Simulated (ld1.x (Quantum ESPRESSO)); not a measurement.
# Pseudopotential generation for astatine: TM, PBE

Aim: build the potential from the settings below, then test how well it stands in for the atom: other configurations, scattering, ghost states and the plane-wave cutoff that it needs.

Method: ld1.x (Quantum ESPRESSO) 7.5, PBE, scalar-relativistic.

## (1) The atom and the settings

Typed settings, in words:

```json
{
 "element": "astatine (At, Z = 85)",
 "type": "norm-conserving Troullier–Martins (Kleinman–Bylander form)",
 "frozen core": "[Xe] 4f14",
 "valence charge": "17",
 "reference configuration": "5d10 6s2 6p3 (charge +2)",
 "partial waves": "6s (bound): rc 1.40 bohr; 6p (bound): rc 1.80 bohr; 5d (bound): rc 1.10 bohr",
 "local potential": "all-electron potential smoothed inside 1.45 bohr (lloc = -1)",
 "core correction": "not asked for"
}
```

An earlier all-electron run gives the scale for the radii.

All-electron outer shells of the reference configuration (PBE, scalar-relativistic, ld1.x):

```json
{"shell": "5p", "level (eV)": "-135.97", "outermost node (bohr)": "0.46", "outermost maximum (bohr)": "0.82"}
{"shell": "5d", "level (eV)": "-58.65", "outermost node (bohr)": "0.49", "outermost maximum (bohr)": "0.97"}
{"shell": "6s", "level (eV)": "-37.24", "outermost node (bohr)": "0.93", "outermost maximum (bohr)": "1.68"}
{"shell": "6p", "level (eV)": "-23.07", "outermost node (bohr)": "1.07", "outermost maximum (bohr)": "2.08"}
{"shell": "5f", "level (eV)": "-5.56", "outermost node (bohr)": "0.54", "outermost maximum (bohr)": "3.43"}
```

## (2) Generation

The input, At.in:

```
 &input
   title='At', zed=85., rel=1, dft='PBE', iswitch=3,
   config='[Xe] 4f14 5d10 6s2 6p3',
   nld=3, rlderiv=1.95, eminld=-6.0, emaxld=5.0, deld=0.02
 /
 &inputp
   pseudotype=2, tm=.true., lloc=-1, rcloc=1.45,
   nlcc=.false.,
   file_pseudopw='At.UPF', file_wfcaegen='ae.wfc', file_wfcncgen='nc.wfc', file_beta='beta', file_chi='chi'
 /
3
6S  1  0   2.00   0.00  1.40  1.40  0.0
6P  2  1   3.00   0.00  1.80  1.80  0.0
5D  3  2  10.00   0.00  1.10  1.10  0.0
 &test
   configts(1)='5d10 6s2 6p3'
 /
```

On the command line:

```console
ld1.x < At.in > At.out
```

The output, At.out (without the banner and most projector matrices):

```text
     Program LD1 v.7.5
     --------------------------- All-electron run ----------------------------

     At
     scalar relativistic calculation

     atomic number is 85.00
     dft =PBE   lsd =0 sic =0 latt =0  beta=0.20 tr2=1.0E-14
     Exchange-correlation= PBE
                           (   1   4   3   4   0   0   0)
     mesh =1285 r(mesh) = 100.21809 a.u. xmin = -7.00 dx = 0.01250
     1 Ry =  13.60569312 eV, c = 137.03599908

     n l     nl                  e(Ry)          e(Ha)          e(eV)
     1 0     1S 1( 2.00)     -7053.2395     -3526.6198    -95964.2126
     2 0     2S 1( 2.00)     -1279.8187      -639.9093    -17412.8204
     2 1     2P 1( 6.00)     -1088.2784      -544.1392    -14806.7825
     3 0     3S 1( 2.00)      -313.3308      -156.6654     -4263.0828
     3 1     3P 1( 6.00)      -259.0111      -129.5056     -3524.0260
     4 0     4S 1( 2.00)       -74.8810       -37.4405     -1018.8079
     4 1     4P 1( 6.00)       -57.0986       -28.5493      -776.8656
     3 2     3D 1(10.00)      -206.2555      -103.1277     -2806.2485
     5 0     5S 1( 2.00)       -15.1176        -7.5588      -205.6849
     5 1     5P 1( 6.00)        -9.9934        -4.9967      -135.9667
     4 2     4D 1(10.00)       -37.3324       -18.6662      -507.9326
     4 3     4F 1(14.00)       -15.7090        -7.8545      -213.7319
     5 2     5D 1(10.00)        -4.3109        -2.1554       -58.6527
     6 0     6S 1( 2.00)        -2.7370        -1.3685       -37.2390
     6 1     6P 1( 3.00)        -1.6958        -0.8479       -23.0725

     final scf error:  1.7E-15 reached in  26 iterations

     Etot =  -45733.715499 Ry,  -22866.857750 Ha, -622238.898458 eV

     Ekin =   52286.435652 Ry,   26143.217826 Ha,  711393.197977 eV
     Encl = -114518.016996 Ry,  -57259.008498 Ha,-1558096.996296 eV
     Eh   =   17318.946888 Ry,    8659.473444 Ha,  235636.276570 eV
     Exc  =    -821.081044 Ry,    -410.540522 Ha,  -11171.376709 eV

     normalization and overlap integrals

     s(1S/1S) =  1.000000  <r> =   0.0153  <r2> =    0.0003  r(max) =   0.0093
     s(2S/2S) =  1.000000  <r> =   0.0643  <r2> =    0.0049  r(max) =   0.0541
     s(2P/2P) =  1.000000  <r> =   0.0588  <r2> =    0.0042  r(max) =   0.0454
     s(3S/3S) =  1.000000  <r> =   0.1659  <r2> =    0.0315  r(max) =   0.1526
     s(3P/3P) =  1.000000  <r> =   0.1685  <r2> =    0.0329  r(max) =   0.1545
     s(4S/4S) =  1.000000  <r> =   0.3632  <r2> =    0.1488  r(max) =   0.3438
     s(4P/4P) =  1.000000  <r> =   0.3884  <r2> =    0.1713  r(max) =   0.3614
     s(3D/3D) =  1.000000  <r> =   0.1528  <r2> =    0.0273  r(max) =   0.1249
     s(5S/5S) =  1.000000  <r> =   0.7884  <r2> =    0.6954  r(max) =   0.7370
     s(5P/5P) =  1.000000  <r> =   0.8947  <r2> =    0.9003  r(max) =   0.8248
     s(4D/4D) =  1.000000  <r> =   0.4064  <r2> =    0.1903  r(max) =   0.3706
     s(4F/4F) =  1.000000  <r> =   0.4177  <r2> =    0.2071  r(max) =   0.3270
     s(5D/5D) =  1.000000  <r> =   1.1176  <r2> =    1.4315  r(max) =   0.9703
     s(6S/6S) =  1.000000  <r> =   1.8842  <r2> =    3.9733  r(max) =   1.6818
     s(6P/6P) =  1.000000  <r> =   2.3553  <r2> =    6.2361  r(max) =   2.0800

     ------------------------ End of All-electron run ------------------------

     --------------------- Generating NC pseudopotential ---------------------

      Generating local potential from pseudized AE potential:
      Matching radius rcloc =   1.4500

      Local pseudo, rcloc= 1.466 Estimated cut-off energy=    11.29 Ry

      Wfc   6S  rcut= 1.394  Using Troullier-Martins method

      Wfc   6P  rcut= 1.790  Using Troullier-Martins method

      Wfc   5D  rcut= 1.113  Using Troullier-Martins method

     ------------------- End of pseudopotential generation -------------------

     [... the all-electron block is printed once more ...]


     Computing logarithmic derivative in   1.94181
     Computing logarithmic derivative in   1.94181
     Computing the partial wave expansion
     R is outside the sphere for l=    0 j= 0.00
     R is outside the sphere for l=    1 j= 0.00
     R is outside the sphere for l=    2 j= 0.00

     ---------------------- Testing the pseudopotential ----------------------

     At
     scalar relativistic calculation

     atomic number is 85.00   valence charge is 17.00
     dft =PBE   lsd =0 sic =0 latt =0  beta=0.20 tr2=1.0E-14
     mesh =1285 r(mesh) = 100.21809 xmin = -7.00 dx = 0.01250

     n l     nl             e AE (Ry)        e PS (Ry)    De AE-PS (Ry)
     3 2     5D   1(10.00)       -4.31089       -4.31092        0.00003
     1 0     6S   1( 2.00)       -2.73701       -2.73700       -0.00001
     2 1     6P   1( 3.00)       -1.69580       -1.69579       -0.00001

     eps = 1.6E-15  iter =  6

     Etot =  -45733.715499 Ry,  -22866.857750 Ha, -622238.898458 eV
     Etotps =  -188.588486 Ry,     -94.294243 Ha,   -2565.877071 eV

     Ekin =      96.276520 Ry,      48.138260 Ha,    1309.908784 eV
     Encl =    -407.594775 Ry,    -203.797388 Ha,   -5545.609430 eV
     Ehrt =     140.347128 Ry,      70.173564 Ha,    1909.519950 eV
     Ecxc =     -18.077524 Ry,      -9.038762 Ha,    -245.957242 eV
     Epseu=       0.460165 Ry,       0.230083 Ha,       6.260868 eV

     ---------------------- End of pseudopotential test ----------------------
```

Run time: 1.8 s. Hardware: 1 thread of Neoverse-V1, shared host. (Generation and the later configuration tests together.)

All-electron and pseudo partial waves u(r) = r·R(r), from the program's wave files:

| r (bohr) | 5d AE | 5d PS | 6p AE | 6p PS |
| --- | --- | --- | --- | --- |
| 0.090 | 0.3883 | 0.0036 | -0.1134 | 0.0041 |
| 0.180 | -0.0430 | 0.0281 | -0.0329 | 0.0162 |
| 0.270 | -0.5183 | 0.0898 | 0.2249 | 0.0352 |
| 0.360 | -0.5037 | 0.1974 | 0.1904 | 0.0597 |
| 0.450 | -0.1786 | 0.3486 | -0.0142 | 0.0879 |
| 0.540 | 0.2249 | 0.5298 | -0.2194 | 0.1180 |
| 0.630 | 0.5784 | 0.7176 | -0.3457 | 0.1485 |
| 0.720 | 0.8360 | 0.8842 | -0.3794 | 0.1786 |
| 0.810 | 0.9945 | 1.0058 | -0.3363 | 0.2083 |
| 0.900 | 1.0694 | 1.0708 | -0.2409 | 0.2384 |
| 0.990 | 1.0810 | 1.0810 | -0.1161 | 0.2704 |
| 1.080 | 1.0490 | 1.0490 | 0.0201 | 0.3064 |
| 1.170 | 0.9894 | 0.9894 | 0.1552 | 0.3480 |
| 1.260 | 0.9139 | 0.9139 | 0.2812 | 0.3969 |
| 1.350 | 0.8313 | 0.8313 | 0.3935 | 0.4530 |
| 1.440 | 0.7473 | 0.7473 | 0.4901 | 0.5146 |
| 1.530 | 0.6657 | 0.6657 | 0.5703 | 0.5774 |
| 1.620 | 0.5886 | 0.5886 | 0.6348 | 0.6358 |
| 1.710 | 0.5175 | 0.5175 | 0.6842 | 0.6842 |
| 1.800 | 0.4528 | 0.4528 | 0.7201 | 0.7201 |
| 1.890 | 0.3946 | 0.3946 | 0.7441 | 0.7441 |
| 1.980 | 0.3427 | 0.3427 | 0.7574 | 0.7574 |
| 2.070 | 0.2968 | 0.2968 | 0.7616 | 0.7616 |
| 2.160 | 0.2563 | 0.2563 | 0.7580 | 0.7580 |
| 2.250 | 0.2209 | 0.2209 | 0.7479 | 0.7479 |
| 2.340 | 0.1900 | 0.1900 | 0.7324 | 0.7324 |

## (3) Transferability test

The input, At.test.in:

```
 &input
   title='At', zed=85., rel=1, dft='PBE', iswitch=2,
   config='[Xe] 4f14 5d10 6s2 6p3'
 /
 &test
   file_pseudo='At.UPF', nconf=8,
   configts(1)='5d10 6s2 6p3',
   configts(2)='5d10 6s2 6p5',
   configts(3)='5d10 6s2 6p4',
   configts(4)='5d10 6s2 6p2',
   configts(5)='5d10 6s1 6p5',
   configts(6)='5d10 6s2 6p1',
   configts(7)='5d10 6s2 6p4.5',
   configts(8)='5d9 6s2 6p6'
 /
```

On the command line:

```console
ld1.x < At.test.in > At.test.out
```

At.test.out, the pseudopotential blocks:

```text
     ---------------------- Testing the pseudopotential ----------------------

     At
     scalar relativistic calculation

     atomic number is 85.00   valence charge is 17.00
     dft =PBE   lsd =0 sic =0 latt =0  beta=0.20 tr2=1.0E-14
     mesh =1285 r(mesh) = 100.21809 xmin = -7.00 dx = 0.01250

     n l     nl             e AE (Ry)        e PS (Ry)    De AE-PS (Ry)
     3 2     5D   1(10.00)       -4.31089       -4.31092        0.00003
     1 0     6S   1( 2.00)       -2.73701       -2.73700       -0.00001
     2 1     6P   1( 3.00)       -1.69580       -1.69579       -0.00001

     eps = 2.3E-15  iter =  6

     Etot =  -45733.715500 Ry,  -22866.857750 Ha, -622238.898465 eV
     Etotps =  -188.588485 Ry,     -94.294242 Ha,   -2565.877050 eV

     Ekin =      96.276521 Ry,      48.138261 Ha,    1309.908805 eV
     Encl =    -407.594775 Ry,    -203.797387 Ha,   -5545.609424 eV
     Ehrt =     140.347127 Ry,      70.173564 Ha,    1909.519944 eV
     Ecxc =     -18.077524 Ry,      -9.038762 Ha,    -245.957242 eV
     Epseu=       0.460165 Ry,       0.230083 Ha,       6.260865 eV

     ---------------------- End of pseudopotential test ----------------------

     ---------------------- Testing the pseudopotential ----------------------

     At
     [...]
     n l     nl             e AE (Ry)        e PS (Ry)    De AE-PS (Ry)
     3 2     5D   1(10.00)       -2.91229       -2.90816       -0.00413
     1 0     6S   1( 2.00)       -1.42396       -1.42162       -0.00234
     2 1     6P   1( 5.00)       -0.49001       -0.48863       -0.00138

     eps = 5.3E-15  iter = 21

     Etot =  -45735.860677 Ry,  -22867.930339 Ha, -622268.085088 eV
     Etotps =  -190.733174 Ry,     -95.366587 Ha,   -2595.057031 eV
     dEtot_ae =      -2.145177 Ry
     dEtot_ps =      -2.144689 Ry,   Delta E=      -0.000488 Ry

     [...]
     ---------------------- End of pseudopotential test ----------------------

     ---------------------- Testing the pseudopotential ----------------------

     At
     [...]
     n l     nl             e AE (Ry)        e PS (Ry)    De AE-PS (Ry)
     3 2     5D   1(10.00)       -3.57084       -3.56935       -0.00149
     1 0     6S   1( 2.00)       -2.04817       -2.04690       -0.00127
     2 1     6P   1( 4.00)       -1.06332       -1.06249       -0.00083

     eps = 5.4E-15  iter = 18

     Etot =  -45735.090097 Ry,  -22867.545049 Ha, -622257.600817 eV
     Etotps =  -189.963369 Ry,     -94.981685 Ha,   -2584.583309 eV
     dEtot_ae =      -1.374597 Ry
     dEtot_ps =      -1.374885 Ry,   Delta E=       0.000287 Ry

     [...]
     ---------------------- End of pseudopotential test ----------------------

     ---------------------- Testing the pseudopotential ----------------------

     At
     [...]
     n l     nl             e AE (Ry)        e PS (Ry)    De AE-PS (Ry)
     3 2     5D   1(10.00)       -5.11648       -5.11520       -0.00128
     1 0     6S   1( 2.00)       -3.47531       -3.47578        0.00047
     2 1     6P   1( 2.00)       -2.37418       -2.37436        0.00018

     eps = 1.1E-15  iter = 13

     Etot =  -45731.684975 Ry,  -22865.842487 Ha, -622211.271761 eV
     Etotps =  -186.556736 Ry,     -93.278368 Ha,   -2538.233695 eV
     dEtot_ae =       2.030525 Ry
     dEtot_ps =       2.031749 Ry,   Delta E=      -0.001224 Ry

     [...]
     ---------------------- End of pseudopotential test ----------------------

     ---------------------- Testing the pseudopotential ----------------------

     At
     [...]
     n l     nl             e AE (Ry)        e PS (Ry)    De AE-PS (Ry)
     3 2     5D   1(10.00)       -3.68825       -3.69760        0.00935  !
     1 0     6S   1( 1.00)       -2.12156       -2.12170        0.00014
     2 1     6P   1( 5.00)       -1.11603       -1.11576       -0.00026

     eps = 5.2E-15  iter = 23

     Etot =  -45734.094983 Ry,  -22867.047492 Ha, -622244.061601 eV
     Etotps =  -188.968348 Ry,     -94.484174 Ha,   -2571.045347 eV
     dEtot_ae =      -0.379484 Ry
     dEtot_ps =      -0.379863 Ry,   Delta E=       0.000379 Ry

     [...]
     ---------------------- End of pseudopotential test ----------------------

     ---------------------- Testing the pseudopotential ----------------------

     At
     [...]
     n l     nl             e AE (Ry)        e PS (Ry)    De AE-PS (Ry)
     3 2     5D   1(10.00)       -5.97766       -5.97075       -0.00691  !
     1 0     6S   1( 2.00)       -4.25365       -4.25267       -0.00098
     2 1     6P   1( 1.00)       -3.09022       -3.08875       -0.00147

     eps = 4.5E-15  iter = 17

     Etot =  -45728.957083 Ry,  -22864.478542 Ha, -622174.156906 eV
     Etotps =  -183.827861 Ry,     -91.913930 Ha,   -2501.105462 eV
     dEtot_ae =       4.758417 Ry
     dEtot_ps =       4.760624 Ry,   Delta E=      -0.002207 Ry

     [...]
     ---------------------- End of pseudopotential test ----------------------

     ---------------------- Testing the pseudopotential ----------------------

     At
     [...]
     n l     nl             e AE (Ry)        e PS (Ry)    De AE-PS (Ry)
     3 2     5D   1(10.00)       -3.22997       -3.22719       -0.00278
     1 0     6S   1( 2.00)       -1.72665       -1.72477       -0.00189
     2 1     6P   1( 4.50)       -0.76812       -0.76693       -0.00118

     eps = 6.5E-15  iter = 20

     Etot =  -45735.547077 Ry,  -22867.773539 Ha, -622263.818345 eV
     Etotps =  -190.420067 Ry,     -95.210034 Ha,   -2590.796996 eV
     dEtot_ae =      -1.831577 Ry
     dEtot_ps =      -1.831582 Ry,   Delta E=       0.000005 Ry

     [...]
     ---------------------- End of pseudopotential test ----------------------

     ---------------------- Testing the pseudopotential ----------------------

     At
     [...]
     n l     nl             e AE (Ry)        e PS (Ry)    De AE-PS (Ry)
     3 2     5D   1( 9.00)       -3.24909       -3.29228        0.04318  !
     1 0     6S   1( 2.00)       -1.56272       -1.57332        0.01060  !
     2 1     6P   1( 6.00)       -0.56167       -0.56171        0.00004

     eps = 2.2E-15  iter = 13

     Etot =  -45733.306844 Ry,  -22866.653422 Ha, -622233.338416 eV
     Etotps =  -188.158742 Ry,     -94.079371 Ha,   -2560.030108 eV
     dEtot_ae =       0.408656 Ry
     dEtot_ps =       0.429742 Ry,   Delta E=      -0.021086 Ry

     [...]
     ---------------------- End of pseudopotential test ----------------------
```

The tests as a table, with energies relative to 5d10 6s2 6p3.

```csv
valence configuration,charge,ΔE all-electron (eV),error AE − PS (meV)
5d10 6s2 6p5,0,-29.187,-6.6
5d10 6s2 6p4,+1,-18.702,+3.9
5d10 6s2 6p2,+3,27.627,-17
5d10 6s1 6p5,+1,-5.163,+5.2
5d10 6s2 6p1,+4,64.742,-30
5d10 6s2 6p4.5,+0.5,-24.920,+0.1
5d9 6s2 6p6,0,5.560,-287
```

## (4) Scattering by logarithmic derivatives

Taken from the files of the generation run. The phase is arctan(r·u′/u) with u = r·R, unwrapped, with energies in Ry. A pole is an energy at which the radial function vanishes at the test radius. The pseudo phase is shifted by a multiple of π to meet the all-electron one at the reference energy. Levels narrower than the energy grid can be missing from the poles. The last column is the largest difference on the grid between −1 and +1 Ry.

```tsv
channel	radius (bohr)	reference (Ry)	poles AE	poles PS	window around the reference with phases within 0.05 rad (Ry)	largest difference near zero (rad)
s	1.94	-2.74	1.16	1.08	below 4.4	0.003
p	1.94	-1.70	4.33	-3.67, 4.15	above -3.1	0.017
d	1.94	-4.31	-3.80	-3.80	below 1.9	0.010
```

Phases (rad) along the scan:

| E (Ry) | p AE | p PS | d AE | d PS |
| --- | --- | --- | --- | --- |
| -6.00 | 1.297 | 4.406 | 1.225 | 1.225 |
| -5.48 | 1.273 | 4.377 | 1.125 | 1.125 |
| -4.96 | 1.243 | 4.337 | 0.772 | 0.771 |
| -4.44 | 1.205 | 4.273 | -1.022 | -1.022 |
| -3.92 | 1.155 | 4.046 | -1.531 | -1.531 |
| -3.40 | 1.084 | 1.185 | -1.657 | -1.657 |
| -2.88 | 0.977 | 1.006 | -1.721 | -1.721 |
| -2.36 | 0.804 | 0.813 | -1.767 | -1.767 |
| -1.84 | 0.499 | 0.499 | -1.808 | -1.809 |
| -1.32 | -0.010 | -0.005 | -1.852 | -1.853 |
| -0.80 | -0.572 | -0.557 | -1.901 | -1.903 |
| -0.28 | -0.945 | -0.929 | -1.964 | -1.967 |
| 0.24 | -1.156 | -1.142 | -2.051 | -2.056 |
| 0.76 | -1.282 | -1.271 | -2.180 | -2.190 |
| 1.28 | -1.364 | -1.356 | -2.394 | -2.414 |
| 1.80 | -1.422 | -1.417 | -2.766 | -2.808 |
| 2.32 | -1.466 | -1.463 | -3.321 | -3.381 |
| 2.84 | -1.500 | -1.500 | -3.825 | -3.872 |
| 3.36 | -1.528 | -1.531 | -4.131 | -4.163 |
| 3.88 | -1.552 | -1.558 | -4.307 | -4.330 |
| 4.40 | -1.574 | -1.583 | -4.417 | -4.434 |
| 4.92 | -1.593 | -1.607 | -4.490 | -4.504 |

## (5) Cutoff and ghost test in a Bessel basis

A separate test, outside the generator: the pseudo-atom's Hamiltonian at the reference potential is diagonalised in spherical Bessel functions j_l(qr) that vanish at 20 bohr, with q² up to the cutoff.

All-electron valence levels (Ry): 6s -2.7370, 6p -1.6958, 5d -4.3109. The lowest levels of each channel (Ry) by cutoff; the last column sums, over occupied levels, occupation times the distance from the level at 400 Ry. A positive value at high cutoff is not a bound level.

| cutoff (Ry) | s #1 | s #2 | p #1 | p #2 | d #1 | f #1 | Σ f·Δε (mRy) |
| --- | --- | --- | --- | --- | --- | --- | --- |
| 8 | -2.6822 | -0.7873 | -1.6631 | -0.5716 | -1.7207 | -0.3567 | 26110.2 |
| 18 | -5.0358 | -2.2267 | -1.7044 | -0.5735 | -3.1856 | -0.3773 | 12298.8 |
| 30 | -8.3698 | -2.6658 | -2.7255 | -1.6902 | -3.9948 | -0.3891 | 3320.2 |
| 50 | -9.4993 | -2.7286 | -3.6555 | -1.6947 | -4.3012 | -0.3938 | 117.2 |
| 70 | -9.5131 | -2.7327 | -3.7053 | -1.6956 | -4.3058 | -0.3942 | 60.5 |
| 110 | -9.5185 | -2.7349 | -3.7163 | -1.6957 | -4.3104 | -0.3942 | 9.4 |
| 160 | -9.5211 | -2.7361 | -3.7164 | -1.6958 | -4.3108 | -0.3942 | 2.5 |
| 200 | -9.5222 | -2.7368 | -3.7165 | -1.6958 | -4.3109 | -0.3942 | 0.5 |
| 260 | -9.5225 | -2.7369 | -3.7165 | -1.6958 | -4.3109 | -0.3942 | 0.1 |
| 400 | -9.5226 | -2.7370 | -3.7165 | -1.6958 | -4.3109 | -0.3942 | 0.0 |

The sum stays within 10 mRy from 110 Ry and within 1 mRy from 200 Ry. The sum leaves out empty levels, which can need more. Ghost test: ghost states, bound below the all-electron valence or empty levels of the same l: s at -129.6 eV, p at -50.6 eV.

## (6) Results

| quantity | value |
| --- | --- |
| cutoffs for 10 and 1 mRy, occupied levels | 110 Ry and 200 Ry |
| bound ghosts | s at -129.56 eV, p at -50.57 eV |
| largest test error (AE − PS) | -287 meV, for 5d9 6s2 6p6 |
| largest phase difference near zero energy, channels read | 0.017 rad |

What this shows: It has a bound ghost (s, p), a state that the atom doesn't have, and that rules the file out. By total energies transferability is poor: the largest error is 287 meV on 5.6 eV, for 5d9 6s2 6p6. The potential is hard: the looser tolerance needs 110 Ry. The slowest occupied level is 6s: taken alone it needs 160 Ry to come within 1 mRy, against 110 Ry for 5d. Near zero energy the phases of the channels with partial waves agree within 0.017 rad. The pseudo curves have a pole with no partner nearby in the atom's: p at -3.67 Ry. All of this concerns the isolated atom, not yet a solid.
